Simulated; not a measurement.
C2H6AlB, SMILES C[B]1[CH2][AlH]1: vertical energies of changing the electron count, run with an electronic-structure code, Python API.

The script, `c2h6alb_ip.py`:
```python
import dft


def energy(molecule, charge=0, unpaired=0):
    calc = molecule.calculation().basis(gaussian="def2-SVPD").functional("B3LYP")
    if charge:
        calc = calc.charge(charge)
    if unpaired:
        calc = calc.spin("collinear", total=unpaired)
    report = calc.run(threads=1).report
    if report["published_state_doubts"]:
        print("  doubts:", report["published_state_doubts"])
    return report["free_energy_ev"]

geometry_ang = [
    ("C", [-1.4714, 0.7303, -0.4898]),
    ("B", [-0.1818, 0.0207, -0.1246]),
    ("C", [0.6188, -0.967, 0.8228]),
    ("Al", [2.026, -0.1716, -0.2596]),
    ("H", [-1.4357, 1.1744, -1.5481]),
    ("H", [-1.6904, 1.6225, 0.2114]),
    ("H", [-2.3419, 0.0652, -0.4469]),
    ("H", [0.465, -2.0212, 0.6416]),
    ("H", [0.6565, -0.6215, 1.9379]),
    ("H", [3.4381, 0.1171, -0.7417]),
]
molecule = dft.Crystal.molecule()
for symbol, xyz in geometry_ang:
    molecule = molecule.atom(symbol, xyz)

parent = energy(molecule, 0, 0)
cation = energy(molecule, 1, 1)
print(f"E(N)   = {parent:.5f} eV")
print(f"E(N-1) = {cation:.5f} eV  (1 unpaired)")
print(f"vertical ionisation energy {cation - parent:.3f} eV")
anion = energy(molecule, -1, 1)
print(f"E(N+1) = {anion:.5f} eV  (1 unpaired)")
print(f"vertical electron affinity {parent - anion:.3f} eV" + ("" if anion < parent else " (unbound in this basis)"))
print(f"fundamental gap IP - EA = {cation + anion - 2 * parent:.3f} eV")
```

What does it cost to change the electron count at this fixed geometry?

At this unrelaxed geometry removing an electron costs 6.36 eV and adding one releases 0.33 eV.

The run itself:

```console
$ python c2h6alb_ip.py
E(N)   = -9438.84213 eV
E(N-1) = -9432.48429 eV  (1 unpaired)
vertical ionisation energy 6.358 eV
E(N+1) = -9439.17299 eV  (1 unpaired)
vertical electron affinity 0.331 eV
fundamental gap IP - EA = 6.027 eV
```

Total energies depend on the basis set; only differences at equal settings carry meaning. The geometry is a force-field or estimated start, not a minimum of this method, and the basis set is short of its limit. All parts are taken at fixed geometry, without zero-point energy. At an unrelaxed start these energies can be a whole eV from those at the minimum, and a small affinity can change sign. b3lyp holds the VWN-RPA fit, as in Gaussian; the form of ORCA and Turbomole is b3lyp5. Run time: 47 s on 1 thread of Arm Neoverse N1, with other jobs on the host, peak memory 0.37 GiB.
